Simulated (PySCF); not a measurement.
# RhBr3: ligand-field states, part 2 of 2

PySCF 2.14.0. Atoms count from 0.

## 5. Ligand-field states: state-averaged CASSCF (pyramidal angle at 105°)

Job settings and geometry (Å):

```
{"job": {"kind": "lf", "basis": {"metal": "x2c-TZVPall", "ligand": "x2c-SVPall"}, "nevpt": true, "reuse": true}, "charge": 0, "metal": "Rh", "open_shell": "d6"}
Rh     0.000000     0.000000     0.000000
Br     2.265096     0.000000    -0.606931
Br    -1.132548     1.961631    -0.606931
Br    -1.132548    -1.961631    -0.606931
```

With the program's defaults for keys left out, this is: state-averaged CASSCF of the metal d shell, SC-NEVPT2 on the averaged canonical orbitals, state-interaction spin-orbit coupling.

Output:

```text
basis functions 159, electrons 150, active (6e, 5o)
start from the orbitals of the previous structure
stage 1: DIIS on the effective Fock matrix, level shift 0.30
cycle   1  E = -12592.4325166249  dE = -1.259e+04  max|g| = 5.357e+00
cycle   2  E = -12593.0963694422  dE = -6.639e-01  max|g| = 2.564e-01
cycle   3  E = -12593.1519852340  dE = -5.562e-02  max|g| = 9.391e-02
cycle   4  E = -12593.1574327219  dE = -5.447e-03  max|g| = 6.883e-02
cycle   5  E = -12593.1625380035  dE = -5.105e-03  max|g| = 2.381e-02
cycle   6  E = -12593.1644856497  dE = -1.948e-03  max|g| = 1.949e-02
cycle   7  E = -12593.1644031776  dE =  8.247e-05  max|g| = 1.992e-02
cycle   8  E = -12593.1648978824  dE = -4.947e-04  max|g| = 9.999e-03
cycle   9  E = -12593.1650794351  dE = -1.816e-04  max|g| = 4.737e-03
cycle  10  E = -12593.1651377094  dE = -5.827e-05  max|g| = 2.793e-03
cycle  11  E = -12593.1651540592  dE = -1.635e-05  max|g| = 1.703e-03
cycle  12  E = -12593.1651603592  dE = -6.300e-06  max|g| = 9.847e-04
cycle  13  E = -12593.1651618326  dE = -1.473e-06  max|g| = 8.809e-04
cycle  14  E = -12593.1651625773  dE = -7.447e-07  max|g| = 8.053e-04
cycle  15  E = -12593.1651633248  dE = -7.475e-07  max|g| = 6.853e-04
cycle  16  E = -12593.1651633681  dE = -4.335e-08  max|g| = 6.773e-04
cycle  17  E = -12593.1651636959  dE = -3.278e-07  max|g| = 5.742e-04
cycle  18  E = -12593.1651635333  dE =  1.626e-07  max|g| = 6.040e-04
cycle  19  E = -12593.1651639993  dE = -4.660e-07  max|g| = 4.838e-04
cycle  20  E = -12593.1651642445  dE = -2.452e-07  max|g| = 3.735e-04
cycle  21  E = -12593.1651640102  dE =  2.343e-07  max|g| = 4.207e-04
cycle  22  E = -12593.1651634564  dE =  5.538e-07  max|g| = 5.630e-04
cycle  23  E = -12593.1651619830  dE =  1.473e-06  max|g| = 8.446e-04
cycle  24  E = -12593.1651585826  dE =  3.400e-06  max|g| = 1.312e-03
cycle  25  E = -12593.1651492443  dE =  9.338e-06  max|g| = 2.198e-03
cycle  26  E = -12593.1651259079  dE =  2.334e-05  max|g| = 3.622e-03
stage 2: quasi-Newton rotations from the point of smallest gradient
cycle  28  E = -12593.1651649356  dE = -6.912e-07  max|g| = 3.258e-04
cycle  30  E = -12593.1651651481  dE = -2.125e-07  max|g| = 1.290e-04
cycle  31  E = -12593.1651652224  dE = -7.428e-08  max|g| = 4.467e-05
cycle  32  E = -12593.1651652277  dE = -5.330e-09  max|g| = 1.173e-05
cycle  33  E = -12593.1651652285  dE = -8.204e-10  max|g| = 4.193e-06
converged average energy = -12593.1651652285

 mult deg   label        CASSCF/cm-1   NEVPT2/cm-1
   1   1   1A1                 0.0           0.0
   5   1   5A1             -6536.2        3091.0
   3   1   3A2              -309.0        4766.0
   3   2   3E                363.8        6034.7
   3   1   3A1              1068.5        6458.9
   3   2   3E              -2903.6        6862.9
   1   1   1A2              5439.2        8556.1
   5   2   5E              -5330.1        9360.1
   1   2   1E               3705.2       12269.4
   1   2   1E               7049.5       12782.7
   3   2   3E               5010.3       13529.2
   1   1   1A1              9102.4       14003.4
   3   1   3A1              6771.2       14523.8
   3   1   3A2              6170.1       16213.3
   3   2   3E               5921.3       17491.8
   3   2   3E               8195.2       18423.3
   3   2   3E               9162.5       18769.4
   3   1   3A1              8800.7       19119.5
   3   1   3A2             12767.1       20103.8
   1   1   1A2             14888.9       20203.4
   1   1   1A1             12738.7       20204.2
   3   2   3E               8878.7       21296.7
   1   1   1A1             15672.1       21373.0
   5   2   5E               5464.0       21512.4
   1   1   1A1             13480.3       22311.2
   3   2   3E              13746.0       22359.8
   1   2   1E              12344.9       22791.0
   1   2   1E              13578.7       23420.7
   3   1   3A2              9491.0       23742.4
   1   1   1A2             14011.4       25385.2
   1   2   1E              14355.3       25439.1
   1   2   1E              17447.7       26507.0
   1   2   1E              19254.0       26806.3
   3   1   3A2             15688.3       27612.1
   1   2   1E              18722.4       28530.1
   3   1   3A2             19060.7       28868.0
   3   2   3E              18221.2       29007.8
   3   1   3A1             19333.7       29938.9
   1   1   1A1             18202.3       30627.8
   1   2   1E              21653.6       31457.8
   1   1   1A2             22750.7       31579.5
   3   2   3E              19944.6       32125.4
   3   2   3E              21631.1       33566.4
   3   2   3E              20859.3       33793.8
   1   1   1A1             25243.3       34021.9
   3   1   3A1             23448.6       35380.5
   1   2   1E              27228.1       35920.2
   1   1   1A1             27415.1       37063.2
   3   1   3A2             30254.2       37768.8
   1   2   1E              29972.4       37890.2
   1   1   1A1             33491.1       38580.9
   1   1   1A2             30955.3       40641.3
   1   2   1E              35127.8       41620.6
   3   1   3A2             32236.5       42174.6
   3   2   3E              33791.0       42985.1
   3   1   3A1             32405.2       43183.5
   3   2   3E              34529.8       43639.3
   1   2   1E              39287.8       47216.1
   1   2   1E              40800.3       47224.7
   1   1   1A1             44685.6       48244.8

spin-orbit levels / cm-1
      0.00  x1  1A1 0.93
   2971.55  x1  5A1 0.85 3A2 0.09
   2974.67  x2  5A1 0.85 3A2 0.08 3E 0.04
   3103.24  x2  5A1 0.91 3E 0.07
   4916.51  x2  3A2 0.71 3E 0.15 5A1 0.08
   4928.07  x1  3A2 0.72 3E 0.15 5A1 0.09
   5778.48  x1  3A1 0.44 3E 0.26 3E 0.24
   5810.30  x2  3E 0.56 3E 0.33 3A1 0.06
   6058.68  x2  3E 0.39 3E 0.23 3A1 0.16
   6296.45  x1  3E 0.72 3E 0.19 3A1 0.06
   6389.19  x1  3E 0.93
   6705.60  x2  3A1 0.52 3E 0.33 3E 0.08
   7362.07  x2  3E 0.54 3E 0.39 5E 0.03
   7395.13  x1  3E 0.66 5E 0.17 3A2 0.14
   7450.40  x1  3A1 0.45 3E 0.27 1A2 0.19
   7824.31  x2  3E 0.48 3A1 0.20 3E 0.17
   9062.24  x1  1A2 0.65 5E 0.24 3E 0.05
   9605.29  x1  5E 0.90 3E 0.08
   9649.89  x1  5E 0.85 3E 0.07 1A2 0.05
   9748.88  x2  5E 0.92 3E 0.05
   9824.58  x2  5E 0.95
   9925.89  x2  5E 0.89 3E 0.07
   9940.01  x1  5E 0.76 3E 0.15 1A2 0.05
  10001.61  x1  5E 0.87 3E 0.08
  12374.97  x2  1E 0.77 3E 0.09 3A1 0.03
  12883.65  x2  1E 0.77 1E 0.07 3E 0.06
  13538.38  x1  3E 0.82 1A1 0.12
  13844.93  x1  3E 0.92
  13875.34  x2  3E 0.92
  13931.56  x2  3E 0.82 1E 0.05 1E 0.04
```

Run time: 24 s. Hardware: 1 thread of Arm Neoverse V1, shared host; peak memory 0.48 GiB.

Warnings kept with the result: strongly covalent, metal-shell active space is small for this complex.

In short:

```tsv
quantity	value
spin-orbit constant ζ	790 cm⁻¹
```

Powder susceptibility:

```tsv
T (K)	χT (cm³ K/mol)	μ(eff)
2	0.000	0.05
20	0.003	0.15
100	0.015	0.34
300	0.044	0.59
```

## 6. Ligand-field states: state-averaged CASSCF (pyramidal angle at 110°)

Job settings and geometry (Å):

```
{"job": {"kind": "lf", "basis": {"metal": "x2c-TZVPall", "ligand": "x2c-SVPall"}, "nevpt": true, "reuse": true}, "charge": 0, "metal": "Rh", "open_shell": "d6"}
Rh     0.000000     0.000000     0.000000
Br     2.203579     0.000000    -0.802037
Br    -1.101790     1.908356    -0.802037
Br    -1.101790    -1.908356    -0.802037
```

With the program's defaults for keys left out, this is: state-averaged CASSCF of the metal d shell, SC-NEVPT2 on the averaged canonical orbitals, state-interaction spin-orbit coupling.

Output:

```text
basis functions 159, electrons 150, active (6e, 5o)
start from the orbitals of the previous structure
stage 1: DIIS on the effective Fock matrix, level shift 0.30
cycle   1  E = -12592.3996940202  dE = -1.259e+04  max|g| = 5.460e+00
cycle   2  E = -12593.0897454056  dE = -6.901e-01  max|g| = 2.588e-01
cycle   3  E = -12593.1456972795  dE = -5.595e-02  max|g| = 9.346e-02
cycle   4  E = -12593.1510777070  dE = -5.380e-03  max|g| = 6.766e-02
cycle   5  E = -12593.1561377544  dE = -5.060e-03  max|g| = 2.366e-02
cycle   6  E = -12593.1579862720  dE = -1.849e-03  max|g| = 1.913e-02
cycle   7  E = -12593.1579299387  dE =  5.633e-05  max|g| = 1.906e-02
cycle   8  E = -12593.1584185685  dE = -4.886e-04  max|g| = 9.345e-03
cycle   9  E = -12593.1585817107  dE = -1.631e-04  max|g| = 4.577e-03
cycle  10  E = -12593.1586342515  dE = -5.254e-05  max|g| = 2.718e-03
cycle  11  E = -12593.1586477271  dE = -1.348e-05  max|g| = 1.683e-03
cycle  12  E = -12593.1586526246  dE = -4.897e-06  max|g| = 9.677e-04
cycle  13  E = -12593.1586537415  dE = -1.117e-06  max|g| = 6.704e-04
cycle  14  E = -12593.1586542590  dE = -5.175e-07  max|g| = 6.072e-04
cycle  15  E = -12593.1586547195  dE = -4.604e-07  max|g| = 5.263e-04
cycle  16  E = -12593.1586548018  dE = -8.236e-08  max|g| = 4.766e-04
cycle  17  E = -12593.1586549883  dE = -1.865e-07  max|g| = 3.359e-04
cycle  18  E = -12593.1586549359  dE =  5.241e-08  max|g| = 3.508e-04
cycle  19  E = -12593.1586552311  dE = -2.953e-07  max|g| = 2.927e-04
cycle  20  E = -12593.1586553267  dE = -9.553e-08  max|g| = 2.719e-04
cycle  21  E = -12593.1586553114  dE =  1.528e-08  max|g| = 2.911e-04
cycle  22  E = -12593.1586551252  dE =  1.862e-07  max|g| = 3.574e-04
cycle  23  E = -12593.1586547493  dE =  3.759e-07  max|g| = 4.675e-04
cycle  24  E = -12593.1586539171  dE =  8.322e-07  max|g| = 6.497e-04
cycle  25  E = -12593.1586520602  dE =  1.857e-06  max|g| = 9.318e-04
cycle  26  E = -12593.1586480859  dE =  3.974e-06  max|g| = 1.338e-03
stage 2: quasi-Newton rotations from the point of smallest gradient
cycle  28  E = -12593.1586556416  dE = -3.150e-07  max|g| = 1.674e-04
cycle  30  E = -12593.1586557227  dE = -8.101e-08  max|g| = 9.007e-05
cycle  31  E = -12593.1586557541  dE = -3.144e-08  max|g| = 3.437e-05
cycle  32  E = -12593.1586557565  dE = -2.374e-09  max|g| = 8.281e-06
converged average energy = -12593.1586557565

 mult deg   label        CASSCF/cm-1   NEVPT2/cm-1
   1   1   1A1                 0.0           0.0
   3   1   3A2              1049.7        6619.1
   5   1   5A1             -4236.7        6770.4
   3   2   3E               -795.3        8486.9
   3   2   3E               2167.1        8846.6
   3   1   3A1              3362.0        9261.1
   1   1   1A2              6304.1       10572.8
   5   2   5E              -2740.2       12181.7
   1   2   1E               5204.0       13465.0
   1   2   1E               8727.5       15327.5
   3   2   3E               7406.0       16983.7
   3   1   3A1              8493.5       17539.7
   1   1   1A1             11514.9       17619.0
   3   1   3A2              8262.8       19405.4
   3   2   3E               8771.1       20441.6
   1   1   1A1             14329.5       20770.7
   3   2   3E              10666.6       20886.7
   3   1   3A1             11358.1       22197.2
   3   2   3E              12133.7       23188.9
   3   2   3E              11478.4       23732.6
   5   2   5E               7774.6       24133.9
   1   1   1A2             18375.3       24388.1
   3   1   3A2             16198.9       25026.9
   1   2   1E              14555.6       25210.2
   1   1   1A1             17839.4       25302.3
   1   2   1E              15623.6       25468.7
   3   2   3E              16343.5       25980.7
   3   1   3A2             11888.5       26056.9
   1   1   1A1             15710.2       26749.0
   1   1   1A2             16868.1       28480.3
   1   2   1E              17014.3       28770.4
   1   2   1E              19874.7       29220.0
   3   1   3A2             18444.0       30409.3
   3   1   3A2             21083.1       31103.2
   1   2   1E              21859.8       31292.3
   3   2   3E              20374.3       32268.3
   1   2   1E              22396.8       32639.0
   3   1   3A1             21847.0       33450.6
   1   1   1A1             21845.9       33940.3
   3   2   3E              22009.0       34502.4
   1   1   1A2             24621.1       34941.0
   1   2   1E              25905.7       35230.5
   3   2   3E              24389.7       36344.0
   3   2   3E              23216.8       36391.1
   1   2   1E              28763.0       37621.5
   3   1   3A1             25363.4       37895.8
   1   1   1A1             28502.1       38404.8
   3   1   3A2             32035.6       40320.7
   1   2   1E              32241.1       40524.6
   1   1   1A1             30633.3       40737.9
   1   1   1A1             36199.9       41779.7
   1   1   1A2             32493.9       42688.1
   3   1   3A2             34584.4       44439.4
   3   1   3A1             34543.1       44651.3
   1   2   1E              37096.0       44821.5
   3   2   3E              36678.5       44863.7
   3   2   3E              35638.4       45652.0
   1   2   1E              41637.4       48859.6
   1   2   1E              42528.8       49347.0
   1   1   1A1             46228.4       50626.3

spin-orbit levels / cm-1
      0.00  x1  1A1 0.97
   5894.02  x1  3A2 0.51 5A1 0.39 3E 0.06
   5990.18  x1  3A2 0.49 5A1 0.41 3E 0.04
   5990.20  x1  3A2 0.49 5A1 0.41 3E 0.04
   6557.53  x2  5A1 0.81 3E 0.13 3E 0.03
   7156.50  x1  5A1 0.44 3A2 0.32 3E 0.17
   7156.51  x1  5A1 0.44 3A2 0.32 3E 0.17
   7263.38  x1  5A1 0.52 3A2 0.29 3E 0.14
   7830.62  x1  3E 0.59 3A1 0.24 1A2 0.07
   8014.28  x1  3E 0.64 3E 0.23 5A1 0.09
   8014.30  x1  3E 0.64 3E 0.23 5A1 0.09
   8228.34  x1  3E 0.41 3E 0.21 3A2 0.15
   8228.38  x1  3E 0.41 3E 0.21 3A2 0.15
   9004.13  x1  3E 0.70 3A2 0.16 5E 0.08
   9066.90  x1  3E 0.78 3E 0.16 3A1 0.04
   9148.44  x1  3A1 0.39 3E 0.38 3E 0.13
   9148.45  x1  3A1 0.39 3E 0.38 3E 0.13
   9292.05  x1  3E 0.92 5A1 0.04
   9590.04  x1  3E 0.65 3E 0.28 5A1 0.03
   9590.06  x1  3E 0.65 3E 0.28 5A1 0.03
   9953.68  x1  3A1 0.68 1A2 0.12 3E 0.11
   9997.03  x1  3A1 0.48 3E 0.27 3E 0.20
   9997.05  x1  3A1 0.48 3E 0.27 3E 0.20
  11015.33  x1  1A2 0.78 3E 0.09 3E 0.05
  12366.03  x1  5E 0.97
  12377.42  x1  5E 0.95
  12379.84  x2  5E 0.97
  12507.69  x1  5E 0.95
  12507.70  x1  5E 0.95
  12516.35  x1  5E 0.91 3E 0.06
```

Run time: 24 s. Hardware: 1 thread of Arm Neoverse V1, shared host; peak memory 0.47 GiB.

Warnings kept with the result: strongly covalent, metal-shell active space is small for this complex.

From this job:

```tsv
quantity	value
spin-orbit constant ζ	780 cm⁻¹
```

Powder susceptibility:

```tsv
T (K)	χT (cm³ K/mol)	μ(eff)
2	0.000	0.04
20	0.002	0.13
100	0.011	0.30
300	0.033	0.52
```

## 7. Ligand field across the series

From the NEVPT2 states (cm⁻¹; the spread is that of the fitted one-electron ligand-field levels):

```tsv
step	setting	ground state	next state	orbital spread	Racah B	ζ	μ(eff), 300 K
2	as given	5A1'	3A2'' at 4275	18756	514	806	5.06
3	pyramidal angle at 95	5A1	1A1 at 3660	18394	517	804	5.05
4	pyramidal angle at 100	5A1	1A1 at 372	17577	516	799	4.57
5	pyramidal angle at 105	1A1	5A1 at 3091	14830	503	790	0.59
6	pyramidal angle at 110	1A1	3A2 at 6619	14290	493	780	0.52
```

## 8. Outcome

This closing draws on all 2 parts.

```
                                                                 quantity       value
                    spin-orbit constant ζ (step 2, state-averaged CASSCF)    806 cm⁻¹
        ground multiplicity, μ(eff) at 300 K (step 2, 3 donors at 2.35 Å)  5, 5.06 μB
        ground multiplicity, μ(eff) at 300 K (step 3, 3 donors at 2.35 Å)  5, 5.05 μB
ground multiplicity, μ(eff) at 300 K (step 4, 3 donors at 2.34 to 2.35 Å)  5, 4.57 μB
        ground multiplicity, μ(eff) at 300 K (step 5, 3 donors at 2.35 Å)  1, 0.59 μB
ground multiplicity, μ(eff) at 300 K (step 6, 3 donors at 2.34 to 2.35 Å)  1, 0.52 μB
```

What this shows: In step 2 ζ is 58 % of the free ion's 1386 cm⁻¹: an effective value, diluted by mixing with the ligands. In step 2, χT goes from 0.55 at 2 K to 3.20 cm³ K/mol at 300 K, as higher levels fill or mix in. In step 4 the ground spin is not settled: NEVPT2 puts multiplicity 5 lowest, 372 cm⁻¹ below multiplicity 1, within the method's error. In step 5 the ground spin is not settled: NEVPT2 puts multiplicity 1 lowest, 3091 cm⁻¹ below multiplicity 5, and CASSCF favours 5. In step 6 the ground spin is not settled: NEVPT2 puts multiplicity 1 lowest, 6619 cm⁻¹ below multiplicity 3, and CASSCF favours 5. The spread of the ligand-field levels runs from 14290 cm⁻¹ (pyramidal angle at 110) to 18756 cm⁻¹ (as given); μ(eff) at 300 K: 0.52 to 5.06 μB; the ground multiplicity changes (5, 1). The bonding is strongly covalent, and an active space of the metal's shell alone is small for it, so these values are rough.
